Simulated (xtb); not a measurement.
# C2H3O3Tc (TcO3(vinyl)): GFN2-xTB

Aim: the vertical ionisation energy of C2H3O3Tc (TcO3(vinyl)) at GFN2-xTB, from 2 runs. 

Program for the calculation: xtb 6.7.1.

1 further run of the same task is left out (set aside as unsound or not needed).

## (1) The molecule

C2H3O3Tc has 9 atoms, charge 0, and is taken as a singlet. As SMILES, `C=[CH][Tc](=[O])(=[O])=[O]`. Geometry: a GFN2-xTB relaxation, a rough one for these elements and not checked as a minimum.

Bond lengths: Tc1–O2 1.631 Å, Tc1–O3 1.632 Å, Tc1–O4 1.633 Å, Tc1–C5 2.142 Å, C5–C6 1.314 Å, C5–H7 1.087 Å, C6–H8 1.080 Å, C6–H9 1.081 Å. Some angles: O2–Tc1–O3 119.0°, O2–Tc1–O4 119.1°, O2–Tc1–C5 96.2°, O3–Tc1–O4 118.7°, O3–Tc1–C5 96.0°, O4–Tc1–C5 95.4°, Tc1–C5–C6 123.2°, Tc1–C5–H7 115.2°, C6–C5–H7 121.6°, C5–C6–H8 123.0°.

## (2) Energy and forces at GFN2-xTB

File detailed.inp:

```
$chrg 0
$spin 0
$end
```

File struc.xyz:

```xyz
9
start
Tc     0.61681     1.15513     0.81143
O      0.43370     0.86995     2.40679
O      2.04737     0.81336     0.10455
O     -0.39343     2.20142     0.06992
C     -0.39332    -0.61114     0.14159
C     -0.45915    -0.96718    -1.12152
H     -0.86568    -1.19955     0.92379
H      0.00074    -0.39942    -1.91645
H     -0.98703    -1.86256    -1.42009
```

The run is started by

```bash
$ xtb struc.xyz --gfn2 --grad -I detailed.inp -P 1 > xtb.out 2> xtb.err
```

Output:

```text
* xtb version 6.7.1
[...]
          :  # basis functions                  33          :
[...]
          :  # electrons                        36          :
[...]
          :  Hamiltonian                  GFN2-xTB          :
[...]
          :  net charge                          0          :
          :  unpaired electrons                  0          :
[...]
   *** convergence criteria satisfied after 16 iterations ***
[...]
         ::                     SUMMARY                     ::
         :::::::::::::::::::::::::::::::::::::::::::::::::::::
         :: total energy             -20.677970263858 Eh    ::
         :: gradient norm              0.000687091154 Eh/a0 ::
         :: HOMO-LUMO gap              3.222959332449 eV    ::
         ::.................................................::
         :: SCC energy               -20.871320490957 Eh    ::
         :: -> isotropic ES            0.093789551158 Eh    ::
         :: -> anisotropic ES         -0.006430877012 Eh    ::
         :: -> anisotropic XC          0.004259625872 Eh    ::
         :: -> dispersion             -0.006351801771 Eh    ::
         :: repulsion energy           0.193350227099 Eh    ::
         :: add. restraining           0.000000000000 Eh    ::
         :: total charge              -0.000000000000 e     ::
         :::::::::::::::::::::::::::::::::::::::::::::::::::::
[...]
        18        2.0000           -0.4732640             -12.8782 (HOMO)
        19                         -0.3548224              -9.6552 (LUMO)
[...]
     #   Z          covCN         q      C6AA      α(0)
     1  43 Tc       3.168     0.785   375.622    59.010
     2   8 O        0.771    -0.353    20.797     6.112
     3   8 O        0.771    -0.352    20.782     6.110
     4   8 O        0.771    -0.353    20.800     6.113
     5   6 C        2.749    -0.022    28.530     8.746
     6   6 C        2.843    -0.063    29.553     8.909
     7   1 H        0.925     0.125     1.572     1.960
     8   1 H        0.926     0.115     1.658     2.013
     9   1 H        0.925     0.118     1.633     1.998
[...]
     #   Z sym  total        # sym  WBO       # sym  WBO       # sym  WBO
 ---------------------------------------------------------------------------
     1  43 Tc   7.301 --     2 O    2.052     3 O    2.049     4 O    2.043
                             5 C    0.980
     2   8 O    2.420 --     1 Tc   2.052     3 O    0.161     4 O    0.161
     3   8 O    2.419 --     1 Tc   2.049     2 O    0.161     4 O    0.157
     4   8 O    2.419 --     1 Tc   2.043     2 O    0.161     3 O    0.157
     5   6 C    3.975 --     6 C    1.996     1 Tc   0.980     7 H    0.906
     6   6 C    3.980 --     5 C    1.996     8 H    0.937     9 H    0.935
     7   1 H    0.984 --     5 C    0.906
     8   1 H    0.987 --     6 C    0.937
     9   1 H    0.986 --     6 C    0.935
 ---------------------------------------------------------------------------
[...]
molecular dipole:
                 x           y           z       tot (Debye)
 q only:       -0.827      -1.520      -0.902
   full:       -0.596      -1.099      -0.691       3.631
molecular quadrupole (traceless):
[...]
          | TOTAL ENERGY              -20.677970263858 Eh   |
          | GRADIENT NORM               0.000687091154 Eh/α |
          | HOMO-LUMO GAP               3.222959332449 eV   |
           -------------------------------------------------
[...]
```

Standard error:

```text
normal termination of xtb
```

Run time: 0.042 s. Hardware: 1 thread of Intel Xeon Platinum 8488C (Sapphire Rapids), shared host.

## (3) The doublet cation

File struc.xyz:

```xyz
9
start
Tc     0.616810     1.155130     0.811430
O      0.433700     0.869950     2.406790
O      2.047370     0.813360     0.104550
O     -0.393430     2.201420     0.069920
C     -0.393320    -0.611140     0.141590
C     -0.459150    -0.967180    -1.121520
H     -0.865680    -1.199550     0.923790
H      0.000740    -0.399420    -1.916450
H     -0.987030    -1.862560    -1.420090
```

The run is started by

```bash
$ xtb struc.xyz --gfn2 --grad --chrg 1 --uhf 1 --json > run.log
```

Output, shortened:

```text
* xtb version 6.7.1
[...]
          :  # basis functions                  33          :
[...]
          :  # electrons                        35          :
[...]
          :  Hamiltonian                  GFN2-xTB          :
[...]
          :  net charge                          1          :
          :  unpaired electrons                  1          :
[...]
   *** convergence criteria satisfied after 24 iterations ***
[...]
         ::                     SUMMARY                     ::
         :::::::::::::::::::::::::::::::::::::::::::::::::::::
         :: total energy             -20.095540366754 Eh    ::
         :: gradient norm              0.055703080816 Eh/a0 ::
         :: HOMO-LUMO gap              3.117211544821 eV    ::
         ::.................................................::
         :: SCC energy               -20.288890593853 Eh    ::
         :: -> isotropic ES            0.184460910822 Eh    ::
         :: -> anisotropic ES         -0.021577810642 Eh    ::
         :: -> anisotropic XC          0.004763740314 Eh    ::
         :: -> dispersion             -0.005597109605 Eh    ::
         :: repulsion energy           0.193350227099 Eh    ::
         :: add. restraining           0.000000000000 Eh    ::
         :: total charge               1.000000000001 e     ::
         :::::::::::::::::::::::::::::::::::::::::::::::::::::
[...]
        18        1.3232           -0.6924810             -18.8434 (HOMO)
        19                         -0.5779256             -15.7262 (LUMO)
[...]
molecular dipole:
                 x           y           z       tot (Debye)
 q only:       -0.662      -1.201      -0.683
   full:       -0.403      -0.738      -0.436       2.408
molecular quadrupole (traceless):
[...]
          | TOTAL ENERGY              -20.095540366754 Eh   |
          | GRADIENT NORM               0.055703080816 Eh/α |
          | HOMO-LUMO GAP               3.117211544821 eV   |
           -------------------------------------------------
[...]
```

Standard error:

```text
normal termination of xtb
```

It took 0.046 s on 1 thread of Intel Xeon Platinum 8488C (Sapphire Rapids), shared host.

## (4) Results

Level: GFN2-xTB.

| quantity | value |
| --- | --- |
| singlet C2H3O3Tc: total energy | -20.67797 Eh |
| singlet C2H3O3Tc: dipole moment | 3.63 D |
| singlet C2H3O3Tc: HOMO energy | -12.88 eV |
| singlet C2H3O3Tc: LUMO energy | -9.66 eV |
| singlet C2H3O3Tc: HOMO–LUMO gap | 3.22 eV |
| singlet C2H3O3Tc: dispersion energy | -16.68 kJ/mol |
| singlet C2H3O3Tc: largest force on an atom | 0.025 eV/Å |
| singlet C2H3O3Tc: mean polarisability (D4 model) | 101.0 bohr³ |
| doublet cation: total energy | -20.09554 Eh |
| doublet cation: HOMO energy (partly filled) | -18.84 eV |
| doublet cation: LUMO energy | -15.73 eV |
| doublet cation: dispersion energy | -14.70 kJ/mol |
| doublet cation: largest force on an atom | 1.939 eV/Å |
| doublet cation: mean polarisability (D4 model) | 97.5 bohr³ |
| vertical ionisation energy (to the doublet cation) | 15.849 eV |

**Reading.** The vertical ionisation energy comes to 15.85 eV (365 kcal/mol). xTB total energies overstate such differences by several eV unless an empirical shift is taken off; none is applied here. Mulliken charges (singlet C2H3O3Tc) run from -0.35 on O4 to +0.79 on Tc1.
